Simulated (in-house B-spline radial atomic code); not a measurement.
**Se¹³⁺: excited configurations**

Wanted: excitation energies of Se¹³⁺ as differences of total energies (ΔSCF).

Method: Dirac-Hartree-Fock, average of configuration, Fermi nucleus, basis-set limit. Code: in-house B-spline radial atomic code version 1.

## (1) Starting point

```
element       : selenium (Z = 34)
charge        : +13
electrons     : 21
configuration : [Ar] 3d3
Hamiltonian   : Dirac-Coulomb
nucleus       : Fermi, rms radius 4.140 fm
```

The outer shells:

[Ar] 3d3
```
[Ar] core
3d [↑ ][↑ ][↑ ][  ][  ]
```

The boxes draw the filling by Hund's rule, which heavy ions in jj coupling don't follow; these runs average over all states of the configuration.

Input settings:

```ini
Z = 34
electrons = 21.0
configuration = [Ar] 3d3
hamiltonian = dirac
method = hf
spin_polarised = False
nucleus = fermi
rms_radius = 4.14
mass_number = 80
atomic_mass = 79.916521761
speed_of_light = 137.035999084
```

From the earlier run of the reference: total energy -2352.029774 hartree. Levels, eight at most:

| orbital | occupation | energy (eV) | <r> (bohr) |
| --- | --- | --- | --- |
| 2s1/2 | 2 | -2098.83 | 0.1943 |
| 2p1/2 | 2 | -1918.02 | 0.1677 |
| 2p3/2 | 4 | -1875.74 | 0.1713 |
| 3s1/2 | 2 | -595.58 | 0.5283 |
| 3p1/2 | 2 | -528.72 | 0.5238 |
| 3p3/2 | 4 | -521.09 | 0.5309 |
| 3d3/2 | 1.2 | -426.41 | 0.4958 |
| 3d5/2 | 1.8 | -425.08 | 0.4979 |

## (2) Run with [Ar] 3d2 5g1

Changes to the settings of step 1:

```diff
@@ -2,3 +2,3 @@
 electrons = 21.0
-configuration = [Ar] 3d3
+configuration = [Ar] 3d2 5g1
 hamiltonian = dirac
```

The program writes no log. Results of the run, from its result record (rounded, main fields):

```text
{
  "status": "converged",
  "scf [iteration, energy, orbital gradient]": [
    [1, -2323.55127715, 1.29],
    [2, -2339.90804422, 0.235],
    [3, -2340.30606389, 0.099],
    [4, -2340.37644259, 0.0422],
    [5, -2340.3910716, 0.00727],
    [6, -2340.39147827, 0.000164],
    [7, -2340.39147842, 6.22e-06],
    [8, -2340.39147842, 3.13e-07]
  ],
  "energy [hartree]": {"total": -2340.39147842, "kinetic": 2400.15547853, "nuclear": -5324.97249028, "coulomb": 655.23899911, "exact_exchange": -70.8134657866},
  "breit [hartree]": {"gaunt": 1.279621, "retardation": -0.1198699, "frequency_dependence": -0.005495071},
  "qed [hartree]": {"self_energy": 0.8689319, "uehling": -0.08623506, "wichmann_kroll": 0.0008768383},
  "recoil [hartree]": 0.01216229,
  "total_with_corrections [hartree]": -2338.44148622,
  "orbitals [hartree, bohr; first row names the columns]": [
    ["name", "occ", "eps", "<r>"],
    ["1s1/2", 2.0, -484.49499, 0.044074],
    ["2s1/2", 2.0, -78.56472, 0.19407],
    ["2p1/2", 2.0, -71.925555, 0.16748],
    ["2p3/2", 4.0, -70.370013, 0.17112],
    ["3s1/2", 2.0, -22.884014, 0.52206],
    ["3p1/2", 2.0, -20.415698, 0.51625],
    ["3p3/2", 4.0, -20.126425, 0.52303],
    ["3d3/2", 0.8, -16.770872, 0.48399],
    ["3d5/2", 1.2, -16.719734, 0.48595],
    ["5g7/2", 0.44444, -3.9300632, 1.9519],
    ["5g9/2", 0.55556, -3.9296844, 1.9522]
  ],
  "sum_r [bohr^k]": {"-1": 156.6173, "1": 8.586825, "2": 7.517552},
  "energy_minus_base [hartree]": 11.6382953,
  "energy_minus_base_with_corrections [hartree]": 11.6372289
}
```

Wall time 1.1 s (1 thread, shared host).

energy_minus_base is the energy less that of the reference run.

## (3) Run with [Ar] 3d2 6p1

Changes to the settings of step 2:

```diff
@@ -2,3 +2,3 @@
 electrons = 21.0
-configuration = [Ar] 3d2 5g1
+configuration = [Ar] 3d2 6p1
 hamiltonian = dirac
```

From the record:

```text
{
  "status": "converged",
  "scf [iteration, energy, orbital gradient]": [
    [1, -2323.07503743, 1.29],
    [2, -2339.29025198, 0.266],
    [3, -2339.75076447, 0.111],
    [4, -2339.83026143, 0.0464],
    [5, -2339.84608786, 0.00788],
    [6, -2339.84660954, 0.000189],
    [7, -2339.84660971, 6.55e-06],
    [8, -2339.84660971, 3.99e-07],
    [9, -2339.84660971, 6.47e-09]
  ],
  "energy [hartree]": {"total": -2339.84660971, "kinetic": 2399.62889906, "nuclear": -5321.1101128, "coulomb": 652.481471141, "exact_exchange": -70.8468671075},
  "breit [hartree]": {"gaunt": 1.280533, "retardation": -0.1200415, "frequency_dependence": -0.005502005},
  "qed [hartree]": {"self_energy": 0.868914, "uehling": -0.0862318, "wichmann_kroll": 0.0008768061},
  "recoil [hartree]": 0.0121518,
  "total_with_corrections [hartree]": -2337.89590986,
  "orbitals [hartree, bohr; first row names the columns]": [
    ["name", "occ", "eps", "<r>"],
    ["1s1/2", 2.0, -484.61096, 0.044074],
    ["2s1/2", 2.0, -78.69595, 0.19409],
    ["2p1/2", 2.0, -72.055041, 0.16749],
    ["2p3/2", 4.0, -70.499819, 0.17114],
    ["3s1/2", 2.0, -23.036171, 0.52226],
    ["3p1/2", 2.0, -20.568117, 0.51646],
    ["3p3/2", 4.0, -20.279169, 0.52324],
    ["3d3/2", 0.8, -16.919868, 0.48434],
    ["3d5/2", 1.2, -16.868831, 0.4863],
    ["6p1/2", 0.33333, -3.3969547, 3.036],
    ["6p3/2", 0.66667, -3.379143, 3.0524]
  ],
  "sum_r [bohr^k]": {"-1": 156.5037, "1": 9.684207, "2": 13.74155},
  "energy_minus_base [hartree]": 12.183164,
  "energy_minus_base_with_corrections [hartree]": 12.1828053
}
```

It took 1 s on 1 thread, shared host.

## (4) Run with [Ne] 3s2 3p5 3d3 4f1

Changes to the settings of step 3:

```diff
@@ -2,3 +2,3 @@
 electrons = 21.0
-configuration = [Ar] 3d2 6p1
+configuration = [Ne] 3s2 3p5 3d3 4f1
 hamiltonian = dirac
```

From the record:

```text
{
  "status": "converged",
  "scf [iteration, energy, orbital gradient]": [
    [1, -2321.38767835, 1.34],
    [2, -2338.45206999, 0.307],
    [3, -2339.10908251, 0.122],
    [4, -2339.21502595, 0.0491],
    [5, -2339.23449103, 0.0101],
    [6, -2339.23530895, 0.000289],
    [7, -2339.2353095, 1.12e-05],
    [8, -2339.2353095, 5.97e-07],
    [9, -2339.2353095, 3.34e-08]
  ],
  "energy [hartree]": {"total": -2339.2353095, "kinetic": 2398.685115, "nuclear": -5330.49920697, "coulomb": 661.919016488, "exact_exchange": -69.340234017},
  "breit [hartree]": {"gaunt": 1.26881, "retardation": -0.1183727, "frequency_dependence": -0.005365892},
  "qed [hartree]": {"self_energy": 0.8686609, "uehling": -0.08623826, "wichmann_kroll": 0.0008768556},
  "recoil [hartree]": 0.01212703,
  "total_with_corrections [hartree]": -2337.29481136,
  "orbitals [hartree, bohr; first row names the columns]": [
    ["name", "occ", "eps", "<r>"],
    ["1s1/2", 2.0, -484.26525, 0.044066],
    ["2s1/2", 2.0, -78.10758, 0.19402],
    ["2p1/2", 2.0, -71.48404, 0.1677],
    ["2p3/2", 4.0, -69.925769, 0.17137],
    ["3s1/2", 2.0, -22.377071, 0.52391],
    ["3p1/2", 1.6667, -20.047573, 0.51759],
    ["3p3/2", 3.3333, -19.761726, 0.5244],
    ["3d3/2", 1.2, -16.300559, 0.48708],
    ["3d5/2", 1.8, -16.250436, 0.48905],
    ["4f5/2", 0.42857, -6.389912, 1.1846],
    ["4f7/2", 0.57143, -6.3884302, 1.1851]
  ],
  "sum_r [bohr^k]": {"-1": 156.7799, "1": 7.805202, "2": 4.925591},
  "energy_minus_base [hartree]": 12.7944642,
  "energy_minus_base_with_corrections [hartree]": 12.7839038
}
```

It took 1.1 s on 1 thread, shared host.

## (5) Run with [Ar] 3d2 6f1

Changes to the settings of step 4:

```diff
@@ -2,3 +2,3 @@
 electrons = 21.0
-configuration = [Ne] 3s2 3p5 3d3 4f1
+configuration = [Ar] 3d2 6f1
 hamiltonian = dirac
```

From the record:

```text
{
  "status": "converged",
  "scf [iteration, energy, orbital gradient]": [
    [1, -2322.46528859, 1.29],
    [2, -2338.79345372, 0.236],
    [3, -2339.19687109, 0.0993],
    [4, -2339.26809904, 0.0422],
    [5, -2339.28282954, 0.00734],
    [6, -2339.28324866, 0.000166],
    [7, -2339.2832488, 6.07e-06],
    [8, -2339.2832488, 3.36e-07]
  ],
  "energy [hartree]": {"total": -2339.2832488, "kinetic": 2399.0444386, "nuclear": -5319.56929735, "coulomb": 652.076677637, "exact_exchange": -70.8350676867},
  "breit [hartree]": {"gaunt": 1.279574, "retardation": -0.1198691, "frequency_dependence": -0.005494246},
  "qed [hartree]": {"self_energy": 0.8689172, "uehling": -0.08623391, "wichmann_kroll": 0.0008768265},
  "recoil [hartree]": 0.01215412,
  "total_with_corrections [hartree]": -2337.33332446,
  "orbitals [hartree, bohr; first row names the columns]": [
    ["name", "occ", "eps", "<r>"],
    ["1s1/2", 2.0, -484.6531, 0.044074],
    ["2s1/2", 2.0, -78.720369, 0.19407],
    ["2p1/2", 2.0, -72.081557, 0.16748],
    ["2p3/2", 4.0, -70.525967, 0.17112],
    ["3s1/2", 2.0, -23.045915, 0.52225],
    ["3p1/2", 2.0, -20.577819, 0.51648],
    ["3p3/2", 4.0, -20.288829, 0.52327],
    ["3d3/2", 0.8, -16.932256, 0.4843],
    ["3d5/2", 1.2, -16.881179, 0.48626],
    ["6f5/2", 0.42857, -2.8220862, 3.2773],
    ["6f7/2", 0.57143, -2.8214374, 3.2783]
  ],
  "sum_r [bohr^k]": {"-1": 156.4584, "1": 9.915067, "2": 15.5863},
  "energy_minus_base [hartree]": 12.7465249,
  "energy_minus_base_with_corrections [hartree]": 12.7453907
}
```

Wall time 1.1 s (1 thread, shared host).

## (6) Configuration [Ne] 3s2 3p5 3d3 5p1

Changes to the settings of step 5:

```diff
@@ -2,3 +2,3 @@
 electrons = 21.0
-configuration = [Ar] 3d2 6f1
+configuration = [Ne] 3s2 3p5 3d3 5p1
 hamiltonian = dirac
```

From the record:

```text
{
  "status": "converged",
  "scf [iteration, energy, orbital gradient]": [
    [1, -2320.10989601, 1.37],
    [2, -2337.23363187, 0.322],
    [3, -2337.84752693, 0.13],
    [4, -2337.94919901, 0.0527],
    [5, -2337.96809963, 0.0106],
    [6, -2337.9688926, 0.000296],
    [7, -2337.96889316, 7.05e-06],
    [8, -2337.96889316, 5.7e-07],
    [9, -2337.96889316, 1.19e-08]
  ],
  "energy [hartree]": {"total": -2337.96889316, "kinetic": 2397.46163483, "nuclear": -5321.95391905, "coulomb": 655.842418295, "exact_exchange": -69.3190272311},
  "breit [hartree]": {"gaunt": 1.27063, "retardation": -0.1186851, "frequency_dependence": -0.005381297},
  "qed [hartree]": {"self_energy": 0.8686739, "uehling": -0.08623577, "wichmann_kroll": 0.0008768321},
  "recoil [hartree]": 0.01211296,
  "total_with_corrections [hartree]": -2336.02690201,
  "orbitals [hartree, bohr; first row names the columns]": [
    ["name", "occ", "eps", "<r>"],
    ["1s1/2", 2.0, -484.52353, 0.044067],
    ["2s1/2", 2.0, -78.402885, 0.19406],
    ["2p1/2", 2.0, -71.774799, 0.16773],
    ["2p3/2", 4.0, -70.217321, 0.1714],
    ["3s1/2", 2.0, -22.699999, 0.52357],
    ["3p1/2", 1.6667, -20.369681, 0.517],
    ["3p3/2", 3.3333, -20.083484, 0.52378],
    ["3d3/2", 1.2, -16.616057, 0.48633],
    ["3d5/2", 1.8, -16.56591, 0.48829],
    ["5p1/2", 0.33333, -5.1436607, 1.9904],
    ["5p3/2", 0.66667, -5.110392, 2.0038]
  ],
  "sum_r [bohr^k]": {"-1": 156.5286, "1": 8.613916, "2": 7.816538},
  "energy_minus_base [hartree]": 14.0608806,
  "energy_minus_base_with_corrections [hartree]": 14.0518131
}
```

Run time: 1 s. Hardware: 1 thread, shared host.

## (7) All configurations in order

| net move | configuration | energy above the reference (eV) | with Breit, QED, recoil (eV) | largest <r> (bohr) |
| --- | --- | --- | --- | --- |
| 3d → 5g | [Ar] 3d2 5g1 | 316.69 | 316.67 | 1.95 |
| 3d → 6p | [Ar] 3d2 6p1 | 331.52 | 331.51 | 3.05 |
| 3d → 6f | [Ar] 3d2 6f1 | 346.85 | 346.82 | 3.28 |
| 3p → 4f | [Ne] 3s2 3p5 3d3 4f1 | 348.16 | 347.87 | 1.19 |
| 3p → 5p | [Ne] 3s2 3p5 3d3 5p1 | 382.62 | 382.37 | 2.00 |

Quantum defects of the promoted electron, δ = n − ζ/√(−2ε) with ζ = 14 and ε its orbital energy in hartree:

| promotion | δ |
| --- | --- |
| 3d → 5g | 0.006 |
| 3d → 6p | 0.619 |
| 3d → 6f | 0.107 |
| 3p → 4f | 0.084 |
| 3p → 5p | 0.626 |

What this shows: At the bottom stands 3d → 5g (316.69 eV), at the top 3p → 5p (382.62 eV). Of those tabulated, the defect is largest for 5p (0.63) and least for 5g (0.01): low angular momentum penetrates the core, high angular momentum stays outside it. Two partly filled shells share a symmetry and can mix in the average, which may lower the energy, for: 3p → 5p. These are averages over configurations, without correlation, not spectroscopic levels.
